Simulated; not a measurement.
# ReSbC: from a guess to a relaxed structure

Where does this trial cell of ReSbC go when cell and atoms are let free?

Method: DFT PBE, scalar-relativistic, plane waves, PAW.

1 further run of the same task is left out (it didn't finish).

## Step 1: Starting point

It takes space group P-6m2 (No. 187, hexagonal). The conventional cell has a = 3.741 Å, b = 3.741 Å, c = 4.041 Å, α = 90.00°, β = 90.00°, γ = 120.00°. Around Re (site symmetry -6m2) lie 6 Sb at 2.96 Å and 6 C at 2.96 Å. Around Sb (site symmetry -6m2) lie 3 C at 2.16 Å. C (site symmetry -6m2) has 3 Sb at 2.16 Å and 6 Re at 2.96 Å as nearest neighbours.

Structure file:

```
CELL_PARAMETERS angstrom
3.74126 0.00000 0.00000
-1.87063 3.24003 0.00000
0.00000 0.00000 4.04056
ATOMIC_POSITIONS crystal
Re 0.00000 0.00000 0.00000
Sb 0.66667 0.33333 0.50000
C 0.33333 0.66667 0.50000
```

A structure generator made this guess: ordered mixture on the anion sites of aluminium diboride (P-6m2, No. 187). Its size is a rough estimate.

## Step 2: A first look at the guess

Contents of input.yaml:

```yaml
crystal:
  lattice:
    - [3.74126355, 0.0, 0.0]
    - [-1.87063177, 3.24002928, 0.0]
    - [0.0, 0.0, 4.04056463]
  atoms:
    - { symbol: Re, position: [0.0, 0.0, 0.0] }
    - { symbol: Sb, position: [0.66666667, 0.33333333, 0.5] }
    - { symbol: C, position: [0.33333333, 0.66666667, 0.5] }
basis:
  ecutwfc: 420
kpoints:
  mp_grid: { grid: [6, 6, 4] }
hamiltonian:
  xc: pbe
scf:
  occupations: { method: gaussian, width: 0.1 }
  lower_state_search: "off"
output:
  forces: true
  stress: true
  eigenvalues: true
```

Command:

```bash
dft run input.yaml --threads 1 --pin off --max-ram 2048MiB --backend cpu --events-out ev --progress --plain --runs-dir out
```

What it wrote, shortened:

```text
[...]
SCF converged after 6 iterations
Free energy (F): -17595.471850 eV
[...]
E sigma→0 (E₀):  -17595.460927 eV
Entropy (-TS):   -0.021846 eV (-7.282 meV/atom)
Fermi energy:    15.300791 eV
[...]
--- Forces (eV/Å), atoms counted from 1 ---
  atom   1  Re     0.00000000     0.00000000     0.00000000
  atom   2  Sb    -0.00000000    -0.00000000     0.00000000
  atom   3  C     -0.00000000     0.00000000     0.00000000
[...]
--- Stress (GPa, compression-positive) ---
       -2.163673      -0.000000       0.000000
       -0.000000      -2.163673       0.000000
        0.000000       0.000000      -3.483243
  P = ⅓ Tr σ = -2.6035 GPa (-26.035 kbar)
--- Band table (eV; the first three rows and the last of 21) ---
  k-point 0: bands = ["-64.3827", "-26.3364", "-26.3364", "-26.2222", "-14.5055", "-14.5055", "-14.4574", "-14.4216", "-14.4216", "0.1354", "10.9805", "11.0704", "11.0704", "11.1243", "12.6899", "14.7730", "14.7730", "15.0435", "15.0435", "17.2324", "17.8372"]
[...]
```

Wall time 1.8 s (1 thread of Intel Xeon Platinum 8488C (Sapphire Rapids), shared host); peak memory 0.38 GiB.

Read-out: pressure -2.6 GPa, largest force 0.00 eV/Å, gap on this mesh none (metal). The coarse relaxation is skipped.

(Part 1 of 3 ends here.)
